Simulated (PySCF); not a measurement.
**AlHBr2O (SMILES [OH][Al]([Br])[Br]): levels of theory compared**

We compute a comparison of 3 runs (SVWN5/pcseg-0, SVWN5/pcseg-1, SVWN5/pcseg-2) of AlHBr2O. The job is set up through a Python script.

The results are computed with PySCF 2.14.0.

## (1) The system as given

AlHBr2O: 5 atoms, total charge 0, spin state singlet. As SMILES, `[OH][Al]([Br])[Br]`. Geometry: a GFN2-xTB relaxation, a rough one for these elements and not checked as a minimum.

Bond lengths: O1–Al2 1.632 Å, Al2–Br3 2.245 Å, Al2–Br4 2.245 Å, O1–H5 0.945 Å. Angles: O1–Al2–Br3 119.5°, O1–Al2–Br4 119.4°, Br3–Al2–Br4 121.1°, Al2–O1–H5 179.8°.

## (2) The energy at SVWN5/pcseg-0 (run 1)

run.py reads:

```python
from pyscf import gto, dft

mol = gto.M(
    atom='''
O      0.081660     1.225430     0.088610
Al    -0.027210    -0.398300    -0.028710
Br     1.472350    -1.685070     1.036140
Br    -1.675000    -1.308210    -1.251370
H      0.148190     2.166150     0.155330
''',
    spin=0,
    basis='pcseg-0',
    verbose=3,
    max_memory=1860,
)

myscf = dft.RKS(mol, xc='svwn')
myscf.conv_tol = 1e-10
myscf.grids.level = 4
myscf.kernel()
if not myscf.converged:
    myscf = myscf.newton().run(myscf.mo_coeff, myscf.mo_occ)

e_tot = myscf.e_tot
print('E(%s) = %.9f' % ('SVWN5', e_tot))
```

Run with:

```
$ OMP_NUM_THREADS=1 python run.py
```

Output:

```text
converged SCF energy = -5451.4800838876
E(SVWN5) = -5451.480083888
```

Run time: 6.3 s. Hardware: 1 thread of Intel Xeon Platinum 8375C at 2.90GHz (Ice Lake), shared host; peak memory 0.23 GiB.

## (3) The energy at SVWN5/pcseg-1 (run 2)

input.py reads:

```python
# [OH][Al]([Br])[Br]
from pyscf import gto, dft

mol = gto.M(
    atom=[
    ('O', (0.081660, 1.225430, 0.088610)),
    ('Al', (-0.027210, -0.398300, -0.028710)),
    ('Br', (1.472350, -1.685070, 1.036140)),
    ('Br', (-1.675000, -1.308210, -1.251370)),
    ('H', (0.148190, 2.166150, 0.155330)),
],
    max_memory=1860,
    verbose=3,
    basis='pcseg-1',
    spin=0,
)

mf = dft.RKS(mol)
mf.xc = 'svwn'
mf.conv_tol = 1e-10
mf.grids.level = 4
mf.kernel()
if not mf.converged:
    mf = mf.newton().run(mf.mo_coeff, mf.mo_occ)

e_tot = mf.e_tot
print('E = %.10f Eh' % e_tot)
```

Run with:

```
$ OMP_NUM_THREADS=1 python input.py
```

Output:

```text
converged SCF energy = -5457.50527106997
E = -5457.5052710700 Eh
```

Run time: 11 s. Hardware: 1 thread of Intel Xeon Platinum 8375C at 2.90GHz (Ice Lake), shared host; peak memory 0.3 GiB.

## (4) A single-point energy at SVWN5/pcseg-2 (run 3)

start.xyz reads:

```xyz
5

O      0.081660     1.225430     0.088610
Al    -0.027210    -0.398300    -0.028710
Br     1.472350    -1.685070     1.036140
Br    -1.675000    -1.308210    -1.251370
H      0.148190     2.166150     0.155330
```

calc.py reads:

```python
from pyscf import gto, dft

system = gto.M(
    atom='start.xyz',
    max_memory=1860,
    spin=0,
    verbose=3,
    basis='pcseg-2',
)

mf = dft.RKS(system)
mf.xc = 'svwn'
mf.grids.level = 4
mf.conv_tol = 1e-10
mf.kernel()
if not mf.converged:
    mf = mf.newton().run(mf.mo_coeff, mf.mo_occ)

e_final = mf.e_tot
print('E(%s) = %.9f' % ('SVWN5', e_final))
```

Run with:

```
$ OMP_NUM_THREADS=1 python calc.py
```

Output:

```text
converged SCF energy = -5458.26016136836
E(SVWN5) = -5458.260161368
```

Wall time 29 s (1 thread of Intel Xeon Platinum 8375C at 2.90GHz (Ice Lake), shared host); peak memory 0.99 GiB.

## (5) All runs side by side

```
run          level   energy (Eh)  dipole moment (D)  HOMO energy (eV)  LUMO energy (eV)  wall time
  1  SVWN5/pcseg-0  -5451.480084               3.10             -7.20             -2.23      6.3 s
  2  SVWN5/pcseg-1  -5457.505271               2.17             -7.24             -2.16       11 s
  3  SVWN5/pcseg-2  -5458.260161               2.08             -7.33             -2.27       29 s
```

## (6) Summary of results

| quantity | value |
| --- | --- |
| run 3: total energy | -5458.26016 Eh |
| run 3: dipole moment | 2.08 D |
| run 3: HOMO energy | -7.33 eV |
| run 3: LUMO energy | -2.27 eV |
| run 3: HOMO–LUMO gap | 5.06 eV |

What this shows: The dipole moment (its size) runs from 2.08 D (SVWN5/pcseg-2) to 3.10 D (SVWN5/pcseg-0). The HOMO–LUMO gap runs from 4.97 eV (SVWN5/pcseg-0) to 5.08 eV (SVWN5/pcseg-1). All runs together took 47 s, the longest 29 s.
